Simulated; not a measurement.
# HfVS3: one candidate structure, part 3 of 3

Where does HfVS3 go from the start given, tetragonal perovskite type (P4mm, No. 99)?

DFT PBE, scalar-relativistic, plane waves, PAW.

**4. Full relaxation**

Contents of input.yaml:

```yaml
crystal:
  lattice:
    - [4.0833897495, 0.0, 0.0]
    - [0.0, 4.0833897495, 0.0]
    - [0.0, 0.0, 6.1265439003]
  atoms:
    - { symbol: Hf, position: [0.0, 0.0, 0.1389409591] }
    - { symbol: V, position: [0.5, 0.5, 0.5816193754], spin: 1.78 }
    - { symbol: S, position: [0.5, 0.5, 0.9611321874] }
    - { symbol: S, position: [0.0, 0.5, 0.389153739] }
    - { symbol: S, position: [0.5, 0.0, 0.389153739] }
basis:
  ecutwfc: 420
kpoints:
  mp_grid: { grid: [10, 10, 6] }
hamiltonian:
  xc: pbe
scf:
  occupations: { method: gaussian, width: 0.1 }
output:
  forces: true
  stress: true
  eigenvalues: true
  populations: true
magnetization:
  spin_polarized: true
relax:
  adjacent_minimum: "off"
  f_tol: 0.01
  max_steps: 80
  cell: { stress_tol: 0.05 }
```

On the command line:

```
$ dft run input.yaml --threads 1 --pin off --max-ram 2560MiB --backend cpu --events-out ev --progress --plain --runs-dir out
```

Standard output:

```text
Warning: RAYON_NUM_THREADS=1 ignored (pool sized by the plan → 1); use --threads N
Engine: dft, x86_64-unknown-linux-gnu
Pseudopotentials: kind: paw
Pseudopotential: Hf, paw, valence charge 26, recommended cutoff 420 eV (normal), Hf.paw
Pseudopotential: V, paw, valence charge 13, recommended cutoff 420 eV (normal), V.paw
Pseudopotential: S, paw, valence charge 6, recommended cutoff 420 eV (normal), S.paw
Functional definition: PBE
  parameter kappa = 0.804
  parameter beta = 0.06672455060314922
  exchange = pbe_x(kappa = kappa, mu = beta*pi^2/3)
  correlation = pbe_c(beta = beta)
Crystal: 5 atoms, lattice volume = 102.154 Å³
Basis set: ecut = 420 eV, 1989 PW (Γ), exchange–correlation on 60×60×90 points (8 copies of the dense FFT grid, shifted against one another)
Bands: 36, of which v1, the nominal top of the filled ones, is band 29 counted from 1 (28 counted from 0)
Symmetry: 8 space group operations
Space group: P4mm (ITA 99), of the structure as read, at distance tolerance 4.7e-5 Å
Magnetic group: BNS 99.163 (UNI 823), of the structure as read, at distance tolerance 4.7e-5 Å
k-points: 84 of 600 (time reversal used)
Non-local potential: Hf, projectors of the file, l = 0: 3, l = 1: 2, l = 2: 2, l = 3: 3
Non-local potential: V, projectors of the file, l = 0: 3, l = 1: 2, l = 2: 3, l = 3: 1
Non-local potential: S, projectors of the file, l = 0: 2, l = 1: 2, l = 2: 2
PAW form: soft (Blöchl's): semilocal exchange-correlation on the pseudo side does not see the compensation charge
PAW one-centre angular grid: Hf, 590 points (default); XC on 64 Gauss nodes
PAW one-centre angular grid: V, 590 points (default); XC on 64 Gauss nodes
PAW one-centre angular grid: S, 110 points (default); XC on 64 Gauss nodes
Initial density: superposition of atomic densities (chi_scale 0.1, normalization cell, long waves kept (reshape's long-wave potential 0.06 eV rms))
Starting moments: Σ|m| = 1.78 μB on 1 of 5 sites
Initial wavefunctions: pseudopotential atomic-orbital guess
Functional: x = pbe(κ = 0.804, μ = 0.2195149727645171), c = pbe(β = 0.06672455060314922)
SCF iter   1: F=—  HF=-21344.674426 eV  |F-HF|=—  |Δ(HF+E_count)|=         —  Δρ=3.57e-2 (↑3.57e-2 ↓3.26e-2)  dr2=9.74e0  dr2_m=1.05e-1  M=1.394 μB ∫|m|=1.849 μB  β_m=0.30  ethr=3.10e-3  ⟨swp⟩=5.2  Hψ=21589  notcnv=0
Mixer restart at iter 1: flushing history
preconditioner: auto → Kerker (q_TF=auto, 2.475 Å⁻¹)  [metal: Δε(μ)=0.002 eV  Ē_g=10.888 eV  σ=0.100 eV  W_gap=0.01  n_scr=28 (ndim 8)  ℏωp=23.5 eV  f_vac=0.019  D(μ)=3.70/eV (n_scr^D=28)]
spin=Collinear: Kerker preconditioning applied to the charge; magnetization (m = ρ↑ − ρ↓) channel mixes plain (no charge-response kernel on spin).
SCF iter   2: F=—  HF=-21343.376538 eV  |F-HF|=—  |Δ(HF+E_count)|=    1.30e0  Δρ=2.08e-2 (↑2.08e-2 ↓1.78e-2)  dr2=2.07e0  dr2_m=4.83e-2  M=1.741 μB ∫|m|=1.999 μB  β_m=0.40  ethr=3.10e-3  ⟨swp⟩=2.4  Hψ=11774  notcnv=0  defer=295
SCF iter   3: F=—  HF=-21343.352963 eV  |F-HF|=—  |Δ(HF+E_count)|=   2.36e-2  Δρ=1.39e-2 (↑1.39e-2 ↓9.29e-3)  dr2=6.92e-1  dr2_m=2.46e-2  M=1.963 μB ∫|m|=2.151 μB  β_m=0.62  ethr=3.10e-3  ⟨swp⟩=2.1  Hψ=7705  notcnv=0  defer=295
SCF iter   4: F=—  HF=-21343.555742 eV  |F-HF|=—  |Δ(HF+E_count)|=   2.03e-1  Δρ=5.50e-3 (↑5.50e-3 ↓5.06e-3)  dr2=2.34e-1  dr2_m=4.14e-3  M=2.167 μB ∫|m|=2.364 μB  β_m=0.61  ethr=1.21e-3  ⟨swp⟩=2.9  Hψ=13016  notcnv=0  defer=300
SCF iter   5: F=—  HF=-21343.519893 eV  |F-HF|=—  |Δ(HF+E_count)|=         —  Δρ=5.41e-3 (↑5.41e-3 ↓3.70e-3)  dr2=8.56e-2  dr2_m=1.48e-2  M=2.276 μB ∫|m|=2.519 μB  β_m=0.61  ethr=4.11e-4  ⟨swp⟩=2.1  Hψ=10882  notcnv=0  defer=305
Mixer restart at iter 5: flushing history
SCF iter   6: F=—  HF=-21343.505460 eV  |F-HF|=—  |Δ(HF+E_count)|=   1.44e-2  Δρ=2.09e-3 (↑1.85e-3 ↓2.09e-3)  dr2=3.05e-2  dr2_m=4.03e-4  M=2.233 μB ∫|m|=2.503 μB  β_m=0.70  ethr=1.50e-4  ⟨swp⟩=2.0  Hψ=7025  notcnv=0  defer=305
SCF iter   7: F=—  HF=-21343.509244 eV  |F-HF|=—  |Δ(HF+E_count)|=   3.78e-3  Δρ=1.01e-3 (↑9.50e-4 ↓1.01e-3)  dr2=1.38e-2  dr2_m=1.54e-4  M=2.223 μB ∫|m|=2.513 μB  β_m=0.82  ethr=5.34e-5  ⟨swp⟩=2.0  Hψ=11460  notcnv=0  defer=305
SCF iter   8: F=—  HF=-21343.509441 eV  |F-HF|=—  |Δ(HF+E_count)|=   1.97e-4  Δρ=6.29e-4 (↑6.29e-4 ↓4.70e-4)  dr2=4.34e-3  dr2_m=3.29e-5  M=2.210 μB ∫|m|=2.514 μB  β_m=0.86  ethr=2.42e-5  ⟨swp⟩=2.1  Hψ=9079  notcnv=0  defer=305
SCF iter   9: F=—  HF=-21343.509503 eV  |F-HF|=—  |Δ(HF+E_count)|=         —  Δρ=3.32e-4 (↑3.29e-4 ↓3.32e-4)  dr2=8.13e-4  dr2_m=3.20e-6  M=2.207 μB ∫|m|=2.518 μB  β_m=0.86  ethr=7.61e-6  ⟨swp⟩=2.0  Hψ=9486  notcnv=0  defer=305
Mixer restart at iter 9: flushing history
SCF iter  10: F=—  HF=-21343.510089 eV  |F-HF|=—  |Δ(HF+E_count)|=   5.86e-4  Δρ=3.93e-4 (↑3.93e-4 ↓3.58e-4)  dr2=8.65e-4  dr2_m=2.97e-6  M=2.212 μB ∫|m|=2.521 μB  β_m=0.62  ethr=1.43e-6  ⟨swp⟩=2.0  Hψ=10988  notcnv=0  defer=304
SCF iter  11: F=—  HF=-21343.509298 eV  |F-HF|=—  |Δ(HF+E_count)|=   7.91e-4  Δρ=1.42e-4 (↑1.42e-4 ↓1.40e-4)  dr2=2.15e-4  dr2_m=4.87e-6  M=2.207 μB ∫|m|=2.518 μB  β_m=0.83  ethr=1.43e-6  ⟨swp⟩=2.0  Hψ=10667  notcnv=0  defer=303
SCF iter  12: F=—  HF=-21343.509348 eV  |F-HF|=—  |Δ(HF+E_count)|=   5.00e-5  Δρ=1.03e-4 (↑1.03e-4 ↓7.02e-5)  dr2=9.01e-5  dr2_m=8.16e-7  M=2.207 μB ∫|m|=2.518 μB  β_m=0.84  ethr=3.78e-7  ⟨swp⟩=1.9  Hψ=7056  notcnv=0  defer=303
SCF iter  13: F=—  HF=-21343.509321 eV  |F-HF|=—  |Δ(HF+E_count)|=   2.65e-5  Δρ=1.21e-4 (↑1.21e-4 ↓4.42e-5)  dr2=4.85e-5  dr2_m=2.13e-6  M=2.203 μB ∫|m|=2.515 μB  β_m=0.87  ethr=1.58e-7  ⟨swp⟩=2.0  Hψ=8479  notcnv=0  defer=303
SCF iter  14: F=—  HF=-21343.509324 eV  |F-HF|=—  |Δ(HF+E_count)|=   2.43e-6  Δρ=5.73e-5 (↑5.73e-5 ↓1.51e-5)  dr2=4.86e-6  dr2_m=8.27e-7  M=2.205 μB ∫|m|=2.517 μB  β_m=0.94  ethr=8.52e-8  ⟨swp⟩=2.2  Hψ=8427  notcnv=0  defer=302
SCF iter  15: F=—  HF=-21343.509325 eV  |F-HF|=—  |Δ(HF+E_count)|=   9.08e-7  Δρ=2.52e-5 (↑2.52e-5 ↓5.92e-6)  dr2=8.83e-7  dr2_m=1.39e-7  M=2.205 μB ∫|m|=2.517 μB  β_m=0.97  ethr=8.53e-9  ⟨swp⟩=2.0  Hψ=9074  notcnv=0  defer=302
SCF iter  16: F=—  HF=-21343.509325 eV  |F-HF|=—  |Δ(HF+E_count)|=   1.88e-7  Δρ=5.69e-6 (↑5.69e-6 ↓1.51e-6)  dr2=6.05e-8  dr2_m=6.75e-9  M=2.205 μB ∫|m|=2.517 μB  β_m=0.98  ethr=1.55e-9  ⟨swp⟩=2.0  Hψ=10531  notcnv=0  defer=302
SCF iter  17: F=-21343.509325 eV  HF=-21343.509325 eV  |F-HF|=1.09e-9  |Δ(HF+E_count)|=   1.09e-8  Δρ=1.06e-6 (↑1.06e-6 ↓4.92e-7)  dr2=1.94e-9  dr2_m=3.74e-10  M=2.205 μB ∫|m|=2.517 μB  ethr=1.06e-10  ⟨swp⟩=8.1  Hψ=22824  notcnv=0
SCF 1 converged in 17 iterations: F = -21343.509325 eV  dr2 = 1.94e-9
relax step   1: F+E_penalty+E_count = -21343.50932482 eV  Δ(F+E_penalty+E_count) = +0.000e0 eV  max|allowed force component| = 2.192e-1 eV/Å  Δτ_max = 0.0000 Å  P = +0.394 GPa  Ω = 102.154 Å³  (17 SCF iters, dr2 threshold 1.00e-7 eV, accepted)
[... 21 lines left out ...]
relax step   2: F+E_penalty+E_count = -21343.51477900 eV  Δ(F+E_penalty+E_count) = -5.454e-3 eV  max|allowed force component| = 9.051e-2 eV/Å  Δτ_max = 0.0253 Å  P = -0.090 GPa  Ω = 103.812 Å³  energy of the carried Pulay correction = -2.572e-4 eV  (11 SCF iters, dr2 threshold 5.00e-7 eV, accepted)
[... 18 lines left out ...]
relax step   3: F+E_penalty+E_count = -21343.51602056 eV  Δ(F+E_penalty+E_count) = -1.242e-3 eV  max|allowed force component| = 9.761e-2 eV/Å  Δτ_max = 0.0160 Å  P = -0.139 GPa  Ω = 103.977 Å³  energy of the carried Pulay correction = -2.827e-4 eV  (11 SCF iters, dr2 threshold 5.00e-7 eV, accepted)
[... 14 lines left out ...]
relax step   4: F+E_penalty+E_count = -21343.51667822 eV  Δ(F+E_penalty+E_count) = -6.577e-4 eV  max|allowed force component| = 2.378e-2 eV/Å  Δτ_max = 0.0080 Å  P = -0.095 GPa  Ω = 104.030 Å³  energy of the carried Pulay correction = -2.908e-4 eV  (9 SCF iters, dr2 threshold 5.00e-7 eV, accepted)
[... 16 lines left out ...]
relax step   5: F+E_penalty+E_count = -21343.51676138 eV  Δ(F+E_penalty+E_count) = -8.317e-5 eV  max|allowed force component| = 6.655e-3 eV/Å  Δτ_max = 0.0022 Å  P = +0.021 GPa  Ω = 103.960 Å³  energy of the carried Pulay correction = -2.801e-4 eV  (11 SCF iters, dr2 threshold 5.62e-8 eV, accepted)
[... 14 lines left out ...]
relax step   6: F+E_penalty+E_count = -21343.51704653 eV  Δ(F+E_penalty+E_count) = -2.851e-4 eV  max|allowed force component| = 6.518e-3 eV/Å  Δτ_max = 0.0000 Å  P = +0.022 GPa  Ω = 103.960 Å³  stress off target by 2.78e-2 GPa  SCF on the basis re-selected at this cell (its energy is not comparable with the rows above)  (9 SCF iters)
basis re-selected at this cell: Δ(F+E_penalty+E_count) = -2.851e-4 eV, ΔP = +0.001 GPa vs the last step (what re-selecting the basis moved, of the pressure what is left beyond the Pulay correction that the steps carried, after the strain that the cell walked since its last selection, with what the two solves' SCF thresholds leave and, on support functions, any second-order correction that the steps lacked; it is no measure of the basis error at this ecutwfc). This SCF's stress stands 2.78e-2 GPa from its target on what of the cell is left free (relax.cell.stress_tol is 5.00e-2 GPa) and its largest allowed force component is 6.52e-3 eV/Å (relax.f_tol is 1.00e-2 eV/Å): within both
SCF converged after 9 iterations
Magnetization: 2.4043 μB (29.7021 up, 27.2979 down)
Absolute magnetization: 2.6557 μB (∫|ρ↑−ρ↓|, with the PAW one-centre terms)
Spin contamination: 0.1085 ħ² per cell (⟨S²⟩ above its minimum at these occupations)
Per-site moments (μB) at R_I (Å): [(0.0700471504883045, 1.0542895345531926), (1.7558583607875695, 0.9612983454366302), (-0.007933057083450297, 0.9612983454366302), (-0.033502490199726835, 0.9710541319691045), (-0.03350249019972637, 0.9710541319691045)]
Free energy (F): -21343.517047 eV
Harris-Foulkes:  -21343.517047 eV  (|F-HF|=2.18e-11)
Internal energy: -21343.498773 eV  (E = F + TS)
E sigma→0 (E₀):  -21343.507910 eV
Entropy (-TS):   -0.018274 eV (-3.655 meV/atom)
Fermi energy:    10.803619 eV
--- Per-component energies (eV) ---
  E_band       = -423.023585
  E_kinetic    = 1079.319304
  E_local      = -9119.712836  (includes V_loc(G=0)·N_el)
  E_nonlocal   = -1201.852346
  E_hartree    = 4149.921009
  E_xc         = -720.662215
  E_vxc        = -692.475665  (∫ρ·V_xc dr)
  E_paw        = -9841.574815  (= ΣΔE_a)
  E_vpaw       = 1211.855697  (= ΣTr[D̂ρ^β])
  E_aug_tail   = 0.000277  (compensation charges beyond the density's cutoff)
  E_ewald      = -5688.937150
  E_smearing   = -0.018274  (= −TS)
  E_closure    = -0.000000  (closes the sum)
  Σ components = -21343.517047   (vs F -21343.517047, Δ=0.00e0)
--- Forces (eV/Å), atoms counted from 1 ---
  atom   1  Hf    -0.00000000    -0.00000000     0.00258447
  atom   2  V      0.00000000    -0.00000000     0.00651793
  atom   3  S      0.00000000    -0.00000000    -0.00088526
  atom   4  S      0.00000000     0.00000000    -0.00410846
  atom   5  S     -0.00000000     0.00000000    -0.00410846
  max |Σ_I F_I| component: 2.30e-7 eV/Å
--- Stress (GPa, compression-positive) ---
        0.027805       0.000000      -0.000000
        0.000000       0.027805      -0.000000
       -0.000000      -0.000000       0.009702
  P = ⅓ Tr σ = 0.0218 GPa (0.218 kbar)
--- Band table (eV; the first three rows and the last of 168) ---
  k-point 0 ↑: bands = ["-54.4175", "-53.1455", "-28.3505", "-28.2997", "-28.2997", "-21.7741", "-21.7654", "-21.7654", "-4.7784", "-3.1585", "-3.1096", "-3.1096", "-3.1026", "-3.1000", "-3.0911", "-3.0911", "-2.2966", "-1.7616", "4.0248", "4.3448", "4.3448", "6.0638", "7.4921", "7.5494", "7.5494", "8.4548", "8.4548", "9.5160", "9.9384", "11.0792", "11.3025", "11.3751", "12.3216", "12.3216", "12.5600", "13.5167"]
[... 3 lines left out ...]
--- Relaxed structure (5 steps of the walk, 5 accepted, 1 SCFs on fresh bases) ---
  F+E_penalty+E_count = -21343.51704653 eV   max|allowed force component| = 6.518e-3 eV/Å   (the final SCF, on the basis selected at the relaxed cell)
  cell:  # Å, volume = 103.9602 Å³
    - [4.129870660246161, 4.20580296114305e-35, -9.463056662571863e-34]
    - [4.20580296114305e-35, 4.129870660246161, 0.0]
    - [-1.4197966794958013e-33, 0.0, 6.095285886790857]
  atoms:
    - { symbol: Hf, position: [4.857992903963556e-34, 1.415578337103708e-84, 0.14367699968279443] }
    - { symbol: V, position: [0.5, 0.5, 0.5762211339363501] }
    - { symbol: S, position: [0.5, 0.5, 0.9585527053580941] }
    - { symbol: S, position: [5.329642700464873e-34, 0.5, 0.39077458046138075] }
    - { symbol: S, position: [0.5, -1.3681335182345155e-69, 0.39077458046138075] }
--- Löwdin populations: 5 sites ---
  site symbol       q [e]    m [muB]
     0     Hf     25.2588     0.1511
     1      V     12.3570     2.2995
     2      S      6.5933    -0.0092
     3      S      6.2247    -0.0753
     4      S      6.2247    -0.0753
  spilling = 0.005994 (of n_electrons = 57.000000)
```

It took 2.2 min on 1 thread of AMD EPYC 9R45 (Zen 5), shared host; peak memory 0.79 GiB.

The steps of the relaxation:

| step | energy from step 1 (eV/cell) | largest force component (eV/Å) | pressure (GPa) | volume (Å³) |
| --- | --- | --- | --- | --- |
| 1 | 0.0000 | 0.2192 | 0.39 | 102.15 |
| 2 | -0.0055 | 0.0905 | -0.09 | 103.81 |
| 3 | -0.0067 | 0.0976 | -0.14 | 103.98 |
| 4 | -0.0074 | 0.0238 | -0.10 | 104.03 |
| 5 | -0.0074 | 0.0067 | 0.02 | 103.96 |
| 6 | -0.0077 | 0.0065 | 0.02 | 103.96 |

Step 1 is the start. Step 6 repeats the geometry before it on a plane-wave basis chosen anew for that cell, so its energy need not be comparable with the rows above.

|  | before | after | change |
| --- | --- | --- | --- |
| a (Å) | 4.083 | 4.130 | +1.1 % |
| b (Å) | 4.083 | 4.130 | +1.1 % |
| c (Å) | 6.127 | 6.095 | -0.5 % |
| volume (Å³/atom) | 20.43 | 20.79 | +1.8 % |
| shortest distance (Å) | 2.325 | 2.330 | +0.2 % |
| space group (0.01 Å) | P4mm | P4mm | same |

Forces and stress were held to the start's 8 operations: a distortion of lower symmetry was not tested.

By site:

```tsv
atom	moment in the atom's sphere (μB)	Löwdin electrons
Hf1	0.07	25.26
V2	1.76	12.36
S3	-0.01	6.59
S4	-0.03	6.22
S5	-0.03	6.22
```

The Löwdin counts miss 0.34 of the 57 electrons, which the atomic orbitals do not span, so they are no charges.

**5. Results**

This closing draws on all 3 parts. Changes of volume or cell count from the first structure of part 1.

Formation energies count from the elements, computed with the same settings in runs not shown here.

```
                          quantity                                                                      value
                              cell  a = 4.130 Å, b = 4.130 Å, c = 6.095 Å, α = 90.00°, β = 90.00°, γ = 90.00°
                       space group                                                              P4mm (No. 99)
                            volume                                                              20.79 Å³/atom
                   gap on the mesh                                                               none (metal)
formation energy from the elements                                                             -0.711 eV/atom
                    largest moment                                                                    1.76 μB
```

In words: The space group stayed P4mm, and from the first guess the volume went from 16.43 to 20.79 Å³/atom. With -0.71 eV/atom it lies under the elements, which doesn't yet make it stable against other compounds of them. The runs treat Hf without spin-orbit coupling.
